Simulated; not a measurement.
This script for a relaxed scan of one distance of BClH3Sb, SMILES Cl[BH][SbH2] with the program's Python interface holds a mistake.

Contents of `bclh3sb.xyz`:
```text
6

Cl   -1.74740   -1.14540   -0.21610
B     0.02570   -1.01960    0.01050
Sb    1.01710    0.96920    0.11220
H     0.73370   -2.00060    0.10040
H     0.17440    1.54230   -1.30250
H    -0.16130    1.59010    1.24940
```

Script `relaxed_scan_bclh3sb.py`:
```python
"""One bond of BClH3Sb held at set lengths while the rest relaxes."""

from dataclasses import dataclass

import dft as az
import numpy as np


@dataclass(frozen=True)
class Settings:
    basis: str = "def2-SVP"
    functional: str = "PBE"
    cutoff: int = 500


opts = Settings()

mol = az.Crystal.molecule_from_extxyz("bclh3sb.xyz")

calc = mol.calculation()
calc = calc.basis(gaussian=opts.basis)
calc = calc.functional(opts.functional)
calc = calc.basis(opts.cutoff)
symbols = [site.symbol for site in mol.cartesian_sites]
pairs = [(0, 1), (1, 2), (1, 3), (2, 4), (2, 5)]
print("held (A)   E (eV)        ", "  ".join(f"{symbols[i]}{i}-{symbols[j]}{j}" for i, j in pairs))
for length in [1.6, 1.74, 1.88, 2.09, 2.35]:
    summary = calc.relax(constraints=[az.DistanceConstraint((2, 4), at=length)], force_tolerance=0.02, max_steps=60).run(threads=1, backend="cpu").report
    xyz = np.array(summary["positions_ang"])
    print(f"{length:6.2f} {summary['free_energy_ev']:14.5f}  ", "  ".join(f"{np.linalg.norm(xyz[i] - xyz[j]):.3f}" for i, j in pairs))
```

```console
$ python relaxed_scan_bclh3sb.py
held (A)   E (eV)         Cl0-B1  B1-Sb2  B1-H3  Sb2-H4  Sb2-H5
Traceback (most recent call last):
  File "relaxed_scan_bclh3sb.py", line 28, in <module>
    summary = calc.relax(constraints=[az.DistanceConstraint((2, 4), at=length)], force_tolerance=0.02, max_steps=60).run(threads=1, backend="cpu").report
              ~~~~~~~~~~~~~~~~~~~~~~~~~~~~~~~~~~~~~~~~~~~~~~~~~~~~~~~~~~~~~~~~~~~~~~~~~~~~~~~~~~~~~~~~~~~~~~~~~~~~~~~~~~^^^^^^^^^^^^^^^^^^^^^^^^^^
  ...
dft.RefusalError: invalid value for `basis.gaussian`: such a run doesn't read basis.ecutwfc; remove what it names
```
(Library frames cut from the traceback.)

Why does it end like this?

The fault: a plane-wave cutoff beside a Gaussian basis. Mended:

```diff
--- before
+++ after
@@ -12,3 +12,2 @@
     functional: str = "PBE"
-    cutoff: int = 500
 
@@ -22,3 +21,2 @@
 calc = calc.functional(opts.functional)
-calc = calc.basis(opts.cutoff)
 symbols = [site.symbol for site in mol.cartesian_sites]
```

After the fix:

```console
$ python relaxed_scan_bclh3sb.py
held (A)   E (eV)         Cl0-B1  B1-Sb2  B1-H3  Sb2-H4  Sb2-H5
DeckWarning: relax.constraints: the input's atoms, or those drawn, lie off the distances that are held; a relaxation that starts there is brought onto them ahead of its first SCF, by positions alone, [...]
  1.60   -19774.30916   1.753  2.248  1.215  1.600  1.727
  1.74   -19774.44106   1.754  2.253  1.215  1.740  1.729
  1.88   -19774.32273   1.753  2.258  1.215  1.880  1.730
  2.09   -19773.91594   1.753  2.263  1.215  2.090  1.733
  2.35   -19773.29308   1.752  2.263  1.214  2.350  1.737
```
(Warnings from the package without file and line, shortened, repeats left out.)

Reading the output:
- Total energies depend on the basis set; only differences at equal settings carry meaning.
- The energies are electronic: no zero-point or thermal terms, and the basis set is short of its limit.
- def2 sets replace the cores of elements past krypton by effective core potentials.
- The whole script took 3 min on 1 thread of Arm Neoverse V1 (shared host), peak memory 0.21 GiB.
